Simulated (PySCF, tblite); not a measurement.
**C₇H₁₀Ge: geometry, infrared bands and NMR shifts**

Aim: predict the infrared bands and NMR shifts of C₇H₁₀Ge (`C=CCC#C[C](=C)[GeH3]`).

The runs use tblite 0.8.0 and PySCF 2.14.0, with density-fitted response routines of our own; the level of theory stands in each step. All values are computed, except where a source is named. Atoms are numbered from 0 throughout.

## Step 1: The starting structure

18 atoms, charge 0, multiplicity 1; geometry from: force field or distance geometry start.

Bonds of the start (Å): C0–C1 1.32, C1–C2 1.49, C2–C3 1.48, C3–C4 1.21, C4–C5 1.44, C5–C6 1.32, C5–Ge7 1.94, C0–H8 1.08, C0–H9 1.10, C1–H10 1.10, C2–H11 1.11, C2–H12 1.12, C6–H13 1.09, C6–H14 1.09, Ge7–H15 1.55, Ge7–H16 1.54, Ge7–H17 1.54.

## Step 2: Optimising the geometry with GFN2-xTB

Job settings and geometry (Å):

```
{"job": {"kind": "relax", "xc": "GFN2-xTB", "basis": "xTB"}, "charge": 0, "multiplicity": 1}
C      2.393400     1.117100    -0.454600
C      2.919100    -0.082600    -0.593700
C      2.110500    -1.327300    -0.495800
C      0.693100    -0.976200    -0.271800
C     -0.465400    -0.695600    -0.042300
C     -1.835300    -0.329300     0.203100
C     -2.705500    -1.163400     0.735300
Ge    -2.359600     1.476500    -0.261100
H      2.954400     2.039700    -0.508100
H      1.310500     1.220700    -0.275800
H      3.994000    -0.240800    -0.761600
H      2.217400    -1.892200    -1.448700
H      2.395900    -1.982500     0.365100
H     -2.408600    -2.179900     1.003400
H     -3.737600    -0.849100     0.921600
H     -3.297600     1.470800    -1.493400
H     -3.115800     2.152700     0.898400
H     -1.071600     2.247800    -0.590700
```

Started as:

```
OMP_NUM_THREADS=1 python probes_run.py task.json out
```

The driver reads the jobs from task.json and runs them one after another.

Output:

```text
step      E/eV     max force
  0    -594.86374    1.478
  1    -594.94285    1.069
  2    -594.98579    0.950
  3    -594.99790    1.863
  4    -595.02585    0.416
  5    -595.03488    0.322
  6    -595.04308    0.315
  7    -595.04898    0.356
  8    -595.05747    0.304
  9    -595.06293    0.275
 10    -595.06684    0.157
 11    -595.06964    0.130
 12    -595.07164    0.143
 13    -595.07309    0.122
 14    -595.07414    0.064
 15    -595.07479    0.069
 16    -595.07518    0.058
 17    -595.07553    0.051
 18    -595.07592    0.048
 19    -595.07632    0.057
 20    -595.07665    0.050
 21    -595.07690    0.035
 22    -595.07718    0.055
 23    -595.07759    0.067
 24    -595.07815    0.064
 25    -595.07876    0.069
 26    -595.07929    0.066
 27    -595.07972    0.054
 28    -595.08009    0.048
 29    -595.08043    0.050
 30    -595.08075    0.050
 31    -595.08102    0.041
 32    -595.08125    0.049
 33    -595.08144    0.041
 34    -595.08161    0.036
 35    -595.08179    0.036
 36    -595.08194    0.029
 37    -595.08205    0.020
 38    -595.08212    0.018
 39    -595.08218    0.019
 40    -595.08225    0.021
 41    -595.08232    0.021
 42    -595.08238    0.018
 43    -595.08244    0.022
 44    -595.08251    0.025
 45    -595.08261    0.026
 46    -595.08272    0.026
 47    -595.08282    0.026
 48    -595.08291    0.024
 49    -595.08301    0.025
 50    -595.08314    0.029
 51    -595.08327    0.029
 52    -595.08339    0.035
 53    -595.08349    0.036
 54    -595.08360    0.030
 55    -595.08369    0.022
 56    -595.08378    0.021
 57    -595.08387    0.026
 58    -595.08401    0.037
 59    -595.08423    0.050
 60    -595.08452    0.047
 61    -595.08475    0.028
 62    -595.08487    0.023
 63    -595.08495    0.022
 64    -595.08505    0.025
 65    -595.08520    0.033
 66    -595.08538    0.036
 67    -595.08558    0.038
 68    -595.08581    0.037
 69    -595.08616    0.043
 70    -595.08674    0.064
 71    -595.08757    0.079
 72    -595.08871    0.081
 73    -595.09000    0.087
 74    -595.08864    0.206
 75    -595.09124    0.102
 76    -595.09197    0.051
 77    -595.09260    0.045
 78    -595.09358    0.066
 79    -595.09384    0.040
 80    -595.09423    0.031
 81    -595.09473    0.050
 82    -595.09525    0.065
 83    -595.09570    0.062
 84    -595.09624    0.050
 85    -595.09680    0.048
 86    -595.09716    0.060
 87    -595.09761    0.045
 88    -595.09813    0.048
 89    -595.09864    0.046
 90    -595.09934    0.053
 91    -595.10004    0.054
 92    -595.10045    0.069
 93    -595.10008    0.127
 94    -595.10127    0.037
 95    -595.10150    0.035
 96    -595.10197    0.047
 97    -595.10221    0.040
 98    -595.10258    0.034
 99    -595.10296    0.047
100    -595.10331    0.049
101    -595.10361    0.050
102    -595.10420    0.053
103    -595.10467    0.048
104    -595.10507    0.057
105    -595.10550    0.055
106    -595.10599    0.123
107    -595.10642    0.158
108    -595.10690    0.045
109    -595.10737    0.079
110    -595.10775    0.086
111    -595.10836    0.058
112    -595.10945    0.061
113    -595.10995    0.068
114    -595.11095    0.069
115    -595.11209    0.065
116    -595.11336    0.060
117    -595.11428    0.062
118    -595.11496    0.058
119    -595.11543    0.047
120    -595.11584    0.052
121    -595.11627    0.044
122    -595.11668    0.047
123    -595.11686    0.044
124    -595.11711    0.034
125    -595.11734    0.028
126    -595.11752    0.026
127    -595.11763    0.023
128    -595.11771    0.019
129    -595.11779    0.019
130    -595.11788    0.020
131    -595.11795    0.017
132    -595.11799    0.015
133    -595.11802    0.014
134    -595.11805    0.015
135    -595.11807    0.015
136    -595.11809    0.015
137    -595.11811    0.014
138    -595.11814    0.012
139    -595.11817    0.011
140    -595.11820    0.010
141    -595.11823    0.012
142    -595.11825    0.012
143    -595.11828    0.014
144    -595.11831    0.012
145    -595.11833    0.007
```

Relaxation path: (not every step is listed)

```csv
step,energy from step 0 (eV),largest force (eV/Å)
0,0.0000,1.4776
1,-0.0791,1.0693
2,-0.1220,0.9505
3,-0.1342,1.8628
4,-0.1621,0.4158
5,-0.1711,0.3219
6,-0.1793,0.3152
7,-0.1852,0.3557
8,-0.1937,0.3038
21,-0.2132,0.0346
34,-0.2179,0.0357
47,-0.2191,0.0257
60,-0.2208,0.0472
73,-0.2263,0.0873
86,-0.2334,0.0595
99,-0.2392,0.0474
112,-0.2457,0.0608
125,-0.2536,0.0280
138,-0.2544,0.0122
140,-0.2545,0.0102
141,-0.2545,0.0117
142,-0.2545,0.0124
143,-0.2545,0.0142
144,-0.2546,0.0117
145,-0.2546,0.0073
```

Distances of close pairs at the start and the end, largest changes first:

```csv
bond,before (Å),after (Å),change (Å)
Ge7–H15,1.549,1.496,-0.053
Ge7–H16,1.541,1.496,-0.045
Ge7–H17,1.537,1.496,-0.041
C2–C3,1.477,1.447,-0.031
C4–C5,1.439,1.410,-0.029
C0–H9,1.102,1.079,-0.024
C5–Ge7,1.937,1.960,+0.024
C2–H12,1.119,1.097,-0.022
```

The final coordinates are the input of the step that follows.

## Step 3: Vibrational analysis with GFN2-xTB

Job settings and geometry (Å):

```
{"job": {"kind": "ir", "xc": "GFN2-xTB", "basis": "xTB"}, "charge": 0, "multiplicity": 1}
C      2.442054     1.164851    -0.558679
C      2.867353    -0.078659    -0.665678
C      2.005859    -1.306763    -0.554399
C      0.623161    -1.011913    -0.247147
C     -0.521180    -0.753808     0.025591
C     -1.846613    -0.366795     0.309327
C     -2.709758    -1.173141     0.927243
Ge    -2.314895     1.448396    -0.264424
H      3.111626     2.002837    -0.648873
H      1.403616     1.392777    -0.376375
H      3.912960    -0.290482    -0.850951
H      2.051363    -1.858484    -1.501650
H      2.417178    -1.964197     0.221070
H     -2.441198    -2.170220     1.242403
H     -3.717838    -0.851752     1.136390
H     -2.082179     1.616684    -1.732436
H     -3.749181     1.741860     0.042065
H     -1.461089     2.465126     0.425826
```

Output:

```text
mode    cm-1     km/mol
  1       6.0      0.09
  2      46.2      0.17
  3      81.3      0.08
  4      92.3      0.01
  5     114.1      0.39
  6     156.5      2.03
  7     223.3      0.23
  8     276.0      2.43
  9     334.2      3.31
 10     356.3      7.17
 11     365.4      9.19
 12     460.4     27.01
 13     535.2     40.60
 14     551.0      0.96
 15     558.0     92.63
 16     600.2      4.75
 17     709.1      8.91
 18     770.5    446.86
 19     791.9     15.08
 20     838.2     99.24
 21     867.1    113.10
 22     880.6     25.00
 23     890.1     24.91
 24     925.3      1.43
 25     943.2      3.88
 26    1021.3     11.64
 27    1032.3      2.47
 28    1079.7      6.26
 29    1148.1      1.05
 30    1223.7     10.03
 31    1281.8      6.39
 32    1316.9      0.80
 33    1403.0      1.34
 34    1404.4      1.15
 35    1426.1      5.90
 36    1631.4      1.00
 37    1719.5     18.34
 38    1973.6    157.07
 39    2061.7    475.97
 40    2068.8    469.59
 41    2350.9     38.60
 42    2900.4     24.81
 43    2926.7     40.94
 44    3049.3     58.42
 45    3069.3     25.97
 46    3090.4     22.05
 47    3096.1     38.91
 48    3125.9     57.48
```

Which atoms move in the most intense modes:

```csv
cm⁻¹,km/mol,atoms
558,92.6,"C5 34 %, H15 20 %, H17 20 %"
770,446.9,"H16 37 %, H15 30 %, H17 28 %"
838,99.2,"H16 53 %, H15 24 %, H17 22 %"
867,113.1,"H17 46 %, H15 42 %"
1974,157.1,"H16 37 %, H17 33 %, H15 30 %"
2062,476.0,"H17 61 %, H15 32 %"
2069,469.6,"H16 57 %, H15 36 %"
3049,58.4,H10 91 %
```

## Step 4: Shielding tensors: PBE0/pcSseg-1

The job, as its differences from that of step 3:

```diff
@@ -1,2 +1,2 @@
-{"job": {"kind": "ir", "xc": "GFN2-xTB", "basis": "xTB"}, "charge": 0, "multiplicity": 1}
+{"job": {"kind": "nmr", "xc": "PBE0", "basis": "pcSseg-1"}, "charge": 0, "multiplicity": 1}
 C      2.442054     1.164851    -0.558679
```

Method: GIAO PBE0/pcSseg-1 NMR shielding, non-relativistic, gas phase.

Output:

```text
coarse grid: 68400 points
cycle   1  E = -2348.7095176775  dE =  3.412e-01  |g| = 9.185e-01  |ddm| = 4.365e+00
cycle   2  E = -2348.6982699528  dE =  1.125e-02  |g| = 9.016e-01  |ddm| = 1.151e+00
cycle   3  E = -2348.7880912498  dE = -8.982e-02  |g| = 1.086e-01  |ddm| = 6.742e-01
cycle   4  E = -2348.7885348490  dE = -4.436e-04  |g| = 8.480e-02  |ddm| = 1.414e-01
cycle   5  E = -2348.7903364513  dE = -1.802e-03  |g| = 1.463e-02  |ddm| = 7.351e-02
cycle   6  E = -2348.7903794402  dE = -4.299e-05  |g| = 5.473e-03  |ddm| = 1.508e-02
cycle   7  E = -2348.7903864367  dE = -6.997e-06  |g| = 1.449e-03  |ddm| = 5.561e-03
final grid: 145216 points
cycle   8  E = -2348.7903652598  dE =  6.548e-07  |g| = 2.207e-03  |ddm| = 4.755e-03
cycle   9  E = -2348.7903629266  dE =  2.333e-06  |g| = 3.791e-03  |ddm| = 4.730e-03
cycle  10  E = -2348.7903663871  dE = -3.460e-06  |g| = 4.171e-04  |ddm| = 3.088e-03
cycle  11  E = -2348.7903664256  dE = -3.848e-08  |g| = 9.471e-05  |ddm| = 3.574e-04
cycle  12  E = -2348.7903664279  dE = -2.316e-09  |g| = 1.066e-05  |ddm| = 8.834e-05
cycle  13  E = -2348.7903664279  dE = -3.001e-11  |g| = 1.600e-06  |ddm| = 1.167e-05
converged SCF energy = -2348.7903664279

GIAO shielding tensors (ppm)
atom      isotropic    diamagn.    paramagn.     s11        s22        s33       span
  0 C       63.435     257.219    -193.785    -51.789     71.990    170.103    221.892
  1 C       47.612     257.820    -210.207    -73.303     56.019    160.121    233.424
  2 C      159.670     254.820     -95.151    150.168    154.530    174.311     24.143
  3 C       84.515     268.113    -183.597     24.888     26.818    201.841    176.953
  4 C       93.866     251.704    -157.838     -2.376     11.538    272.435    274.811
  5 C       54.466     270.256    -215.790    -52.272     47.667    168.004    220.276
  6 C       42.158     250.008    -207.851    -83.472     57.891    152.054    235.525
  7 Ge    1544.007    2755.406   -1211.398   1436.307   1511.320   1684.394    248.087
  8 H       26.052      28.447      -2.395     24.250     25.050     28.856      4.606
  9 H       25.624      34.440      -8.816     23.173     25.238     28.460      5.286
 10 H       25.652      28.488      -2.837     23.773     25.685     27.497      3.724
 11 H       28.336      29.985      -1.648     23.272     27.331     34.405     11.133
 12 H       28.374      30.505      -2.131     22.978     27.509     34.636     11.657
 13 H       25.203      31.502      -6.299     21.185     24.179     30.246      9.062
 14 H       25.617      29.682      -4.066     21.784     23.955     31.111      9.327
 15 H       27.674      29.050      -1.376     21.418     23.255     38.349     16.931
 16 H       27.826      29.404      -1.579     21.104     22.885     39.488     18.385
 17 H       27.634      29.310      -1.677     21.238     23.367     38.296     17.058
```

Run time: 47 s. Hardware: 1 thread of Arm Neoverse V2, shared host; peak memory 1 GiB.

Shifts follow as δ = σ(reference) − σ, with reference shieldings (ppm) from runs at the same level and on the same kind of geometry: 1H TMS 31.72, 13C TMS 186.9, 73Ge GeMe4 1331. The references are single molecules in the gas phase. Atoms listed in one row are averaged.

```csv
atoms,environment,σ (ppm),δ (ppm)
C6,terminal =CH2 carbon,42.2,144.8
C1,alkene CH,47.6,139.3
C5,fully substituted alkene carbon,54.5,132.5
C0,terminal =CH2 carbon,63.4,123.5
C3,alkyne carbon,84.5,102.4
C4,alkyne carbon,93.9,93.1
C2,allylic sp3 CH2,159.7,27.3
H13,hydrogen on a terminal =CH2 carbon,25.20,6.51
H14,hydrogen on a terminal =CH2 carbon,25.62,6.10
H9,hydrogen on a terminal =CH2 carbon,25.62,6.09
H10,hydrogen on an alkene CH,25.65,6.07
H8,hydrogen on a terminal =CH2 carbon,26.05,5.67
"H15, H16, H17",hydrogen on a germanium bonded to C,27.71,4.01
"H11, H12",hydrogen on an allylic sp3 CH2,28.36,3.36
Ge7,"germanium bonded to C, 3 H",1544,-213
```

The run also stored atomic charges by several schemes (e):

```csv
atoms,Mulliken,IAO,Hirshfeld,ESP fit
C0,-0.13,-0.32,-0.11,-0.59
C1,-0.27,-0.13,-0.04,0.09
C2,-0.12,-0.28,-0.05,-0.26
C3,-0.13,-0.04,-0.03,0.10
C4,0.20,-0.07,-0.06,-0.30
C5,-0.76,-0.23,-0.07,0.14
C6,-0.05,-0.28,-0.08,-0.42
Ge7,0.38,0.50,0.31,0.20
```

Mayer bond orders: C0–C1 2.02, C1–C2 1.03, C2–C3 1.15, C3–C4 2.30, C4–C5 1.08, C5–C6 1.94, C5–Ge7 0.82.

Orbitals, density, ELF and potential are computed afterwards from the orbital file.

Frontier orbitals at PBE0/pcSseg-1, with the share of their density that lies nearest to each atom:

```csv
orbital,energy (eV),lies on
HOMO,-6.91,"C3, C6 about 25 % each; C4 19 %; C5 12 %"
LUMO,-0.91,"C5, C6 about 26 % each; C3 15 %; H13, H14 about 7 % each"
```

ELF in a plane through or near 10 of the atoms.

Values, 10 rows by 14 columns:
```
0.00 0.00 0.00 0.00 0.00 0.00 0.00 0.00 0.00 0.00 0.00 0.00 0.00 0.00
0.00 0.00 0.00 0.00 0.00 0.00 0.00 0.00 0.00 0.02 0.01 0.00 0.00 0.00
0.00 0.00 0.00 0.04 0.91 0.15 0.03 0.13 0.02 1.00 0.95 0.02 0.00 0.00
0.00 0.00 0.00 0.09 0.99 0.59 0.53 0.71 0.06 0.78 0.58 0.92 0.12 0.00
0.00 0.00 0.73 0.44 0.71 0.64 0.37 0.51 0.86 0.86 0.63 1.00 0.26 0.00
0.00 0.02 0.97 0.93 0.41 0.08 0.14 0.51 0.39 0.85 0.18 0.04 0.01 0.00
0.00 0.00 0.01 0.11 0.21 0.98 0.97 0.01 0.40 0.39 0.36 1.00 0.70 0.00
0.00 0.00 0.00 0.98 0.97 0.28 0.44 0.04 0.97 0.82 0.31 0.94 0.14 0.00
0.00 0.00 0.00 0.05 0.17 0.00 0.00 0.01 0.42 0.26 0.02 0.01 0.00 0.00
0.00 0.00 0.00 0.00 0.00 0.00 0.00 0.00 0.00 0.00 0.00 0.00 0.00 0.00
```
The map spans 13.2 Å across and 10.2 Å up, centred on the molecule. Atoms in the plane (x, y in Å): C0 (-2.4, -1.3), C1 (-2.9, -0.1), C5 (1.9, 0.5), C6 (2.8, 1.5), H8 (-3.0, -2.1), H9 (-1.3, -1.4), H10 (-4.0, 0.0), H12 (-2.4, 1.9), H13 (2.5, 2.5), H14 (3.8, 1.2).

log10 of the density (e/Å³) in the same plane.

Ten even steps from ' ' (-4.0) to '@' (1.5):
```
                                                        
                                                        
                                  ..::::::..            
            ..::::::::..........::--======::..          
          ..::========------------==****++==--..        
          ::--++****++============++####**++==--..      
        ..::==**####**++****++++++++######**++==::..    
      ::--====**################****##@@%%####++--..    
    ..--==++++**############################**==--..    
    ::--++**########******############**++++==--::..    
    ::--++**##%%%%##++++++++++++****##**++====--::..    
    ..::==++**########**++======++**####****++==--::    
      ::--==++##%%@@####**==--==++**%%%%******==--::    
      ..::==++########**++==--++**######******==--::    
        ::==++******++====----++******++++++==--::..    
        ..--==++++==----::::--==++++++======--::::..    
          ..::----::::......::----==------::::..        
              ......          ..::::::::....            
                                ......                  
                                                        
```
The map spans 13.2 Å across and 10.2 Å up, centred on the molecule. Atoms in the plane (x, y in Å): C0 (-2.4, -1.3), C1 (-2.9, -0.1), C5 (1.9, 0.5), C6 (2.8, 1.5), H8 (-3.0, -2.1), H9 (-1.3, -1.4), H10 (-4.0, 0.0), H12 (-2.4, 1.9), H13 (2.5, 2.5), H14 (3.8, 1.2).

On the surface of density 0.002 e/bohr³ the electrostatic potential runs from -0.79 V near C4 to 0.87 V near H11.

## Step 5: Outcome

```
                                                              quantity                                              value
                             strongest single infrared mode (GFN2-xTB)                              2062 cm⁻¹, 476 km/mol
                                          zero-point energy (GFN2-xTB)                                      82.6 kcal/mol
                                13C shifts against TMS (PBE0/pcSseg-1)  144.8, 139.3, 132.5, 123.5, 102.4, 93.1, 27.3 ppm
1H shifts against TMS (PBE0/pcSseg-1, means over atoms taken as alike)       6.51, 6.10, 6.09, 6.07, 5.67, 4.01, 3.36 ppm
                             73Ge shifts against GeMe4 (PBE0/pcSseg-1)                                           -213 ppm
                                 surface potential, least and greatest                                 -0.79 V and 0.87 V
```

Relaxing lowered the energy by 0.255 eV in 145 steps; the close pair that moved most is Ge7–H15, from 1.549 to 1.496 Å. All 48 modes are real, so the xTB geometry is a minimum. The strongest single mode, at 2062 cm⁻¹, moves mainly H17 and H15. Unscaled tight-binding wavenumbers are off by several per cent, some by more. Its intensities can rank the bands wrongly. At PBE0/pcSseg-1: Shielding is most anisotropic at C4 (span 275 ppm, paramagnetic term -158 ppm). By nearest atom (PBE0/pcSseg-1), the HOMO sits on C3, C6 about 25 % each; C4 19 % and the LUMO on C5, C6 about 26 % each; C3 15 %. Spin-orbit coupling is left out, which matters for shieldings and couplings at and beside the heavy atoms.
